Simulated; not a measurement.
# H₂ on a two-dimensional sheet of GaN of the honeycomb type: a line through an energy map

How does the energy of H₂ on a two-dimensional sheet of GaN of the honeycomb type (8 atoms of substrate and one adsorbate in a 2 × 2 cell) vary with distance H9-H10, at height of the H2 axis above the plane of Ga1 = 0.77 Å?

Computed with an electronic-structure code (DFT PBE+D3(BJ), scalar-relativistic, plane waves, PAW, unless a step's input says otherwise).

16 further runs of the same task are left out: 16 set aside as unsound or not needed. Runs told in other sessions of the task aren't counted.

## Step 1: The starting structure

Symmetry: Cm, No. 8, monoclinic system. The conventional cell has a = 11.108 Å, b = 6.413 Å, c = 18.000 Å, α = 90.00°, β = 90.00°, γ = 90.00°. Ga (site symmetry 1) has 3 N at 1.85 Å and 1 H at 1.88 Å in its first shell of neighbours. Ga (site symmetry m) has 3 N at 1.85 Å in its first shell of neighbours. Around Ga (site symmetry m) lie 1 H at 1.71 Å and 3 N at 1.85 Å. Around N (site symmetry 1) lie 3 Ga at 1.85 Å and 1 H at 1.88 Å. Around N (site symmetry m) lie 1 H at 1.71 Å and 3 Ga at 1.85 Å. Around N (site symmetry m) lie 3 Ga at 1.85 Å. H (site symmetry m) is surrounded by 1 H at 0.65 Å.

Coordinates:

```cif
data_structure
_symmetry_space_group_name_H-M 'Cm'
_symmetry_Int_Tables_number 8
_cell_length_a 11.1079
_cell_length_b 6.4131
_cell_length_c 18.0000
_cell_angle_alpha 90.000
_cell_angle_beta 90.000
_cell_angle_gamma 90.000
_cell_volume 1282.26
loop_
_atom_site_label
_atom_site_type_symbol
_atom_site_symmetry_multiplicity
_atom_site_Wyckoff_symbol
_atom_site_fract_x
_atom_site_fract_y
_atom_site_fract_z
_atom_site_occupancy
Ga1 Ga 4 b 0.91667 0.25000 0.22222 1
Ga2 Ga 2 a 0.66667 0.50000 0.22222 1
Ga3 Ga 2 a 0.16667 0.50000 0.22222 1
N1 N 4 b 0.08333 0.25000 0.22222 1
N2 N 2 a 0.83333 0.50000 0.22222 1
N3 N 2 a 0.33333 0.50000 0.22222 1
H1 H 2 a 0.97074 0.50000 0.26500 1
H2 H 2 a 0.02926 0.50000 0.26500 1
```

This is the geometry of the first run shown, built on a cell relaxed beforehand with the same method.

## Step 2: The scan

Atoms count from 1 in the order of the input.

H2 lies flat over one site of a rigid substrate while its bond length and height are varied.

First coordinate, distance H9-H10: 8 values from 0.650 to 2.650 Å. Second coordinate, height of the H2 axis above the plane of Ga1: 9 values from 0.45 to 3.60 Å.

Nothing else is relaxed. Points are written as (first, second).

## Step 3: The run at (0.650 Å, 0.77 Å)

The cell repeats along c, and a dipole correction in the vacuum removes the field between the copies.

input.yaml

```yaml
crystal:
  lattice:
    - [6.4131457442, -1.0e-10, 0.0]
    - [-3.206572872, 5.5539471327, 0.0]
    - [0.0, 0.0, 18.0]
  atoms:
    - { symbol: Ga, position: [0.1666666667, 0.3333333333, 0.2222222222] }
    - { symbol: Ga, position: [0.1666666667, 0.8333333333, 0.2222222222] }
    - { symbol: Ga, position: [0.6666666667, 0.3333333333, 0.2222222222] }
    - { symbol: Ga, position: [0.6666666667, 0.8333333333, 0.2222222222] }
    - { symbol: "N", position: [0.3333333333, 0.1666666667, 0.2222222222] }
    - { symbol: "N", position: [0.3333333333, 0.6666666667, 0.2222222222] }
    - { symbol: "N", position: [0.8333333333, 0.1666666667, 0.2222222222] }
    - { symbol: "N", position: [0.8333333333, 0.6666666667, 0.2222222222] }
    - { symbol: H, position: [0.4707415292, 0.5292584708, 0.265] }
    - { symbol: H, position: [0.5292584708, 0.4707415292, 0.265] }
basis:
  ecutwfc: 420
kpoints:
  mp_grid: { grid: [6, 6, 1] }
hamiltonian:
  xc: pbe
  pseudopotentials: { kind: paw, paw: { folder: soft_1 } }
  dispersion: d3bj
scf:
  occupations: { method: gaussian, width: 0.05 }
output:
  forces: true
  eigenvalues: true
efield:
  axis: 3
  dipole_correction: true
  ramp_width: 0.04
```

On the command line:

```console
dft run input.yaml --threads 1 --pin off --max-ram 3072MiB --backend cpu --events-out ev --progress --plain --runs-dir out
```

What it wrote (excerpt; [...] marks lines left out):

```text
Warning: RAYON_NUM_THREADS=1 ignored (pool sized by the plan → 1); use --threads N
[...]
Pseudopotentials: kind: paw
Pseudopotential: Ga, paw, valence charge 13, recommended cutoff 420 eV (normal), <dir>
Pseudopotential: N, paw, valence charge 5, recommended cutoff 420 eV (normal), <dir>
Pseudopotential: H, paw, valence charge 1, recommended cutoff 420 eV (normal), <dir>
Functional definition: PBE
[...]
Crystal: 10 atoms, lattice volume = 641.129 Å³
Basis set: ecut = 420 eV, 12553 PW (Γ), exchange–correlation on 90×90×250 points (8 copies of the dense FFT grid, shifted against one another)
Bands: 47, of which v1, the nominal top of the filled ones, is band 37 counted from 1 (36 counted from 0)
Symmetry: 2 space group operations
Space group: Cm (ITA 8), of the structure as read, at distance tolerance 8.6e-5 Å
k-points: 13 of 36 (time reversal used)
[...]
SCF iter   1: F=—  HF=-16710.100287 eV  |F-HF|=—  |Δ(HF+E_count)|=         —  Δρ=7.31e-2  dr2=4.25e1  ethr=3.10e-3  p=-0.000 e·Å  D=-6.21e-7 V/Å  ΔV_dip=0.00 eV  dr2_dipole=5.90e-4  V_vac-E_F(+/−)=8.13/8.13 eV  ⟨swp⟩=7.3  Hψ=2701  notcnv=0  defer=4
[...]
SCF iter  10: F=-16697.892114 eV  HF=-16697.892114 eV  |F-HF|=4.70e-8  |Δ(HF+E_count)|=   2.46e-7  Δρ=2.22e-6  dr2=4.13e-8  ethr=1.35e-10  p=0.040 e·Å  D=1.12e-2 V/Å  ΔV_dip=-0.20 eV  dr2_dipole=9.63e-10  V_vac-E_F(+/−)=3.69/3.89 eV  ⟨swp⟩=18.6  Hψ=3919  notcnv=0
[...]
SCF converged after 10 iterations
Free energy (F): -16697.892114 eV
[...]
E sigma→0 (E₀):  -16697.892114 eV
Fermi energy:    -1.652072 eV
Dipole field:    D = 0.011218 V/Å  (p = 0.039746 e·Å, saw-weighted, corrected)
Work function:   Φ+ = 3.6890 eV   Φ− = 3.8908 eV
Levels:          The Fermi level and band energies are counted from a zero that moves with the ramp; work functions are not
[...]
--- Forces (eV/Å), atoms counted from 1 ---
  atom   1  Ga    -0.72773814    -0.71905396    -0.53632843
  atom   2  Ga    -0.13445401     0.07762706    -0.57518406
  atom   3  Ga     1.31956526    -0.76185136    -0.84829645
  atom   4  Ga     0.25884992     0.98976670    -0.53632843
  atom   5  N     -0.04358736    -1.66939143    -0.61510703
  atom   6  N     -1.23406276     0.71248647    -0.55737478
  atom   7  N     -0.02241189     0.01293951     0.04831319
  atom   8  N      1.42394171     0.87244348    -0.61510703
[...]
--- Band table (eV; the first three rows and the last of 13) ---
[...]
```

It took 72 s on 1 thread of Arm Neoverse V1, shared host; peak memory 0.75 GiB.

Read from this run: gap on the mesh 2.05 eV; ionisation potential 4.72 eV (top face), 4.92 eV (bottom face); electron affinity 2.66 eV (top face), 2.86 eV (bottom face); dipole along +c 0.040 e·Å per cell.

## Step 4: Grid point (0.750 Å, 0.77 Å)

input.yaml: that of step 3 with these lines changed.

```diff
@@ -14,4 +14,4 @@
     - { symbol: "N", position: [0.8333333333, 0.6666666667, 0.2222222222] }
-    - { symbol: H, position: [0.4707415292, 0.5292584708, 0.265] }
-    - { symbol: H, position: [0.5292584708, 0.4707415292, 0.265] }
+    - { symbol: H, position: [0.466240226, 0.533759774, 0.265] }
+    - { symbol: H, position: [0.533759774, 0.466240226, 0.265] }
 basis:
```

On the command line:

```console
dft run input.yaml --threads 1 --pin off --max-ram 3072MiB --backend cpu --events-out ev --progress --plain --runs-dir out
```

What it wrote (excerpt; [...] marks lines left out):

```text
Warning: RAYON_NUM_THREADS=1 ignored (pool sized by the plan → 1); use --threads N
[...]
[... 5 set-up lines as earlier in the session ...]
[...]
Crystal: 10 atoms, lattice volume = 641.129 Å³
Basis set: ecut = 420 eV, 12553 PW (Γ), exchange–correlation on 90×90×250 points (8 copies of the dense FFT grid, shifted against one another)
Bands: 47, of which v1, the nominal top of the filled ones, is band 37 counted from 1 (36 counted from 0)
[... 2 set-up lines as earlier in the session ...]
k-points: 13 of 36 (time reversal used)
[...]
SCF converged after 11 iterations
Free energy (F): -16698.017549 eV
[...]
E sigma→0 (E₀):  -16698.017549 eV
Fermi energy:    -1.515664 eV
Dipole field:    D = 0.009874 V/Å  (p = 0.034984 e·Å, saw-weighted, corrected)
Work function:   Φ+ = 3.5695 eV   Φ− = 3.7472 eV
Levels:          The Fermi level and band energies are counted from a zero that moves with the ramp; work functions are not
[...]
--- Forces (eV/Å), atoms counted from 1 ---
  atom   1  Ga    -0.66764136    -0.79089747    -0.52469530
  atom   2  Ga    -0.19894482     0.11486084    -0.61424843
  atom   3  Ga     1.44051918    -0.83168414    -0.92402898
  atom   4  Ga     0.35111662     0.97364311    -0.52469530
  atom   5  N     -0.07316595    -1.77921470    -0.67857946
  atom   6  N     -1.22000948     0.70437280    -0.58638785
  atom   7  N     -0.03177013     0.01834249     0.05334964
  atom   8  N      1.50426215     0.95297092    -0.67857946
[...]
--- Band table (eV; the first three rows and the last of 13) ---
[...]
```

It took 59 s on 1 thread of Arm Neoverse V1, shared host; peak memory 0.75 GiB.

From the log: gap on the mesh 1.81 eV; ionisation potential 4.47 eV (top face), 4.65 eV (bottom face); electron affinity 2.67 eV (top face), 2.85 eV (bottom face); dipole along +c 0.035 e·Å per cell.

## Step 5: Grid point (1.181 Å, 0.77 Å)

input.yaml: that of step 4 with these lines changed.

```diff
@@ -14,4 +14,4 @@
     - { symbol: "N", position: [0.8333333333, 0.6666666667, 0.2222222222] }
-    - { symbol: H, position: [0.466240226, 0.533759774, 0.265] }
-    - { symbol: H, position: [0.533759774, 0.466240226, 0.265] }
+    - { symbol: H, position: [0.4468396092, 0.5531603908, 0.265] }
+    - { symbol: H, position: [0.5531603908, 0.4468396092, 0.265] }
 basis:
```

On the command line:

```console
dft run input.yaml --threads 1 --pin off --max-ram 3072MiB --backend cpu --events-out ev --progress --plain --runs-dir out
```

What it wrote (excerpt; [...] marks lines left out):

```text
Warning: RAYON_NUM_THREADS=1 ignored (pool sized by the plan → 1); use --threads N
[...]
[... 5 set-up lines as earlier in the session ...]
[...]
Crystal: 10 atoms, lattice volume = 641.129 Å³
Basis set: ecut = 420 eV, 12553 PW (Γ), exchange–correlation on 90×90×250 points (8 copies of the dense FFT grid, shifted against one another)
Bands: 47, of which v1, the nominal top of the filled ones, is band 37 counted from 1 (36 counted from 0)
[... 2 set-up lines as earlier in the session ...]
k-points: 13 of 36 (time reversal used)
[...]
SCF converged after 11 iterations
Free energy (F): -16696.502644 eV
[...]
E sigma→0 (E₀):  -16696.502644 eV
Fermi energy:    -0.970715 eV
Dipole field:    D = 0.002881 V/Å  (p = 0.010209 e·Å, saw-weighted, corrected)
Work function:   Φ+ = 3.1172 eV   Φ− = 3.1690 eV
Levels:          The Fermi level and band energies are counted from a zero that moves with the ramp; work functions are not
[...]
--- Forces (eV/Å), atoms counted from 1 ---
  atom   1  Ga    -0.41714688    -1.33033430    -0.50121568
  atom   2  Ga    -0.68573468     0.39590910    -0.80449993
  atom   3  Ga     2.41818672    -1.39614075    -1.49066184
  atom   4  Ga     0.94352986     1.02642695    -0.50121568
  atom   5  N     -0.33051365    -2.14876170    -0.96623027
  atom   6  N     -0.68194532     0.39372132    -0.51281272
  atom   7  N     -0.09108477     0.05258782     0.04766575
  atom   8  N      1.69562540     1.36061407    -0.96623027
[...]
--- Band table (eV; the first three rows and the last of 13) ---
[...]
```

Run time: 53 s. Hardware: 1 thread of Arm Neoverse V1, shared host; peak memory 0.75 GiB.

This gives gap on the mesh 0.79 eV; ionisation potential 3.51 eV (top face), 3.56 eV (bottom face); electron affinity 2.72 eV (top face), 2.78 eV (bottom face); dipole along +c 0.010 e·Å per cell.

## Step 6: Grid point (1.495 Å, 0.77 Å)

input.yaml: that of step 5 with these lines changed.

```diff
@@ -14,4 +14,4 @@
     - { symbol: "N", position: [0.8333333333, 0.6666666667, 0.2222222222] }
-    - { symbol: H, position: [0.4468396092, 0.5531603908, 0.265] }
-    - { symbol: H, position: [0.5531603908, 0.4468396092, 0.265] }
+    - { symbol: H, position: [0.4327055172, 0.5672944828, 0.265] }
+    - { symbol: H, position: [0.5672944828, 0.4327055172, 0.265] }
 basis:
```

On the command line:

```console
dft run input.yaml --threads 1 --pin off --max-ram 3072MiB --backend cpu --events-out ev --progress --plain --runs-dir out
```

What it wrote (excerpt; [...] marks lines left out):

```text
Warning: RAYON_NUM_THREADS=1 ignored (pool sized by the plan → 1); use --threads N
[...]
[... 5 set-up lines as earlier in the session ...]
[...]
Crystal: 10 atoms, lattice volume = 641.129 Å³
Basis set: ecut = 420 eV, 12553 PW (Γ), exchange–correlation on 90×90×250 points (8 copies of the dense FFT grid, shifted against one another)
Bands: 47, of which v1, the nominal top of the filled ones, is band 37 counted from 1 (36 counted from 0)
[... 2 set-up lines as earlier in the session ...]
k-points: 13 of 36 (time reversal used)
[...]
SCF converged after 10 iterations
Free energy (F): -16695.236302 eV
[...]
E sigma→0 (E₀):  -16695.236301 eV
Entropy (-TS):   -0.000001 eV (-0.000 meV/atom)
Fermi energy:    -0.724360 eV
Dipole field:    D = -0.000068 V/Å  (p = -0.000240 e·Å, saw-weighted, corrected)
Work function:   Φ+ = 2.9279 eV   Φ− = 2.9266 eV
Levels:          The Fermi level and band energies are counted from a zero that moves with the ramp; work functions are not
[...]
--- Forces (eV/Å), atoms counted from 1 ---
  atom   1  Ga    -0.40698869    -2.01458279    -0.62229750
  atom   2  Ga    -1.18909889     0.68652656    -0.92486671
  atom   3  Ga     4.17126447    -2.40828067    -2.69474116
  atom   4  Ga     1.54118553     1.35975394    -0.62229750
  atom   5  N     -0.62986852    -2.23163721    -1.13972056
  atom   6  N      0.18673295    -0.10781032    -0.10320042
  atom   7  N     -0.13261153     0.07656330    -0.02469712
  atom   8  N      1.61772025     1.66130074    -1.13972056
[...]
--- Band table (eV; the first three rows and the last of 13) ---
[...]
```

Run time: 64 s. Hardware: 1 thread of Arm Neoverse V1, shared host; peak memory 0.77 GiB.

From the log: gap on the mesh 0.28 eV (a mesh can miss band crossings, so it may be none).

## Step 7: The run at (1.849 Å, 0.77 Å)

input.yaml: that of step 6 with these lines changed.

```diff
@@ -14,4 +14,4 @@
     - { symbol: "N", position: [0.8333333333, 0.6666666667, 0.2222222222] }
-    - { symbol: H, position: [0.4327055172, 0.5672944828, 0.265] }
-    - { symbol: H, position: [0.5672944828, 0.4327055172, 0.265] }
+    - { symbol: H, position: [0.4167709038, 0.5832290962, 0.265] }
+    - { symbol: H, position: [0.5832290962, 0.4167709038, 0.265] }
 basis:
```

On the command line:

```console
dft run input.yaml --threads 1 --pin off --max-ram 3072MiB --backend cpu --events-out ev --progress --plain --runs-dir out
```

What it wrote (excerpt; [...] marks lines left out):

```text
Warning: RAYON_NUM_THREADS=1 ignored (pool sized by the plan → 1); use --threads N
[...]
[... 5 set-up lines as earlier in the session ...]
[...]
Crystal: 10 atoms, lattice volume = 641.129 Å³
Basis set: ecut = 420 eV, 12553 PW (Γ), exchange–correlation on 90×90×250 points (8 copies of the dense FFT grid, shifted against one another)
Bands: 47, of which v1, the nominal top of the filled ones, is band 37 counted from 1 (36 counted from 0)
[... 2 set-up lines as earlier in the session ...]
k-points: 13 of 36 (time reversal used)
[...]
SCF converged after 14 iterations
Free energy (F): -16693.822716 eV
[...]
E sigma→0 (E₀):  -16693.821284 eV
Entropy (-TS):   -0.002864 eV (-0.286 meV/atom)
Fermi energy:    -0.600636 eV
Dipole field:    D = 0.000020 V/Å  (p = 0.000072 e·Å, saw-weighted, corrected)
Work function:   Φ+ = 2.8331 eV   Φ− = 2.8334 eV
Levels:          The Fermi level and band energies are counted from a zero that moves with the ramp; work functions are not
[...]
--- Forces (eV/Å), atoms counted from 1 ---
  atom   1  Ga    -0.59414200    -2.94745185    -0.93365652
  atom   2  Ga    -1.74261497     1.00609922    -0.86279824
  atom   3  Ga     7.81440777    -4.51165043    -6.12524264
  atom   4  Ga     2.25549718     1.98826799    -0.93365652
  atom   5  N     -1.02272407    -2.15553767    -1.28528537
  atom   6  N      1.19647562    -0.69078552     0.60612084
  atom   7  N     -0.12126249     0.07001093    -0.17647551
  atom   8  N      1.35538835     1.96347386    -1.28528537
[...]
--- Band table (eV; the first three rows and the last of 13) ---
[...]
```

It took 50 s on 1 thread of Arm Neoverse V1, shared host; peak memory 0.75 GiB.

From the log: work function 2.83 eV.

## Step 8: The line in numbers

```
distance H9-H10 (Å)  step  energy (eV)  slope (eV per Å)  band gap on the k-mesh (eV)  dipole moment (e·Å)
              0.650     3         0.13              −3.7                         2.05                0.040
              0.750     4         0.00               0.7                         1.81                0.035
              0.919     –         0.43               3.7                         1.38                0.025
              1.181     5         1.51               4.2                         0.79                0.010
              1.495     6         2.78               3.9                         0.28                0.000
              1.849     7         4.19               4.4                         0.00                0.000
```

Energies count from the lowest point of the line. Rows without a step come from runs not printed here or follow by symmetry. Slopes come from the forces (and the stress, where the cell changes), not from differences of energies.

In words: The lowest point computed on the line is at 0.750 Å. The highest point computed, at 1.849 Å, lies 4.19 eV above the lowest. The gap on the mesh reads zero on part of the line; semilocal functionals close small gaps early. This is one cut through a surface in two coordinates; the map's lowest point lies off it. The gap on the mesh closes on part of the grid. The runs have no spin polarisation; an open-shell atom or a torn bond's fragment regains its moment more than about 2.3 Å from its partners, so points where that holds lie too high, by up to some tenths of an eV; an intact closed-shell molecule is not affected. Spin polarisation is off in the runs that give these values; a magnetic solution could lie lower.
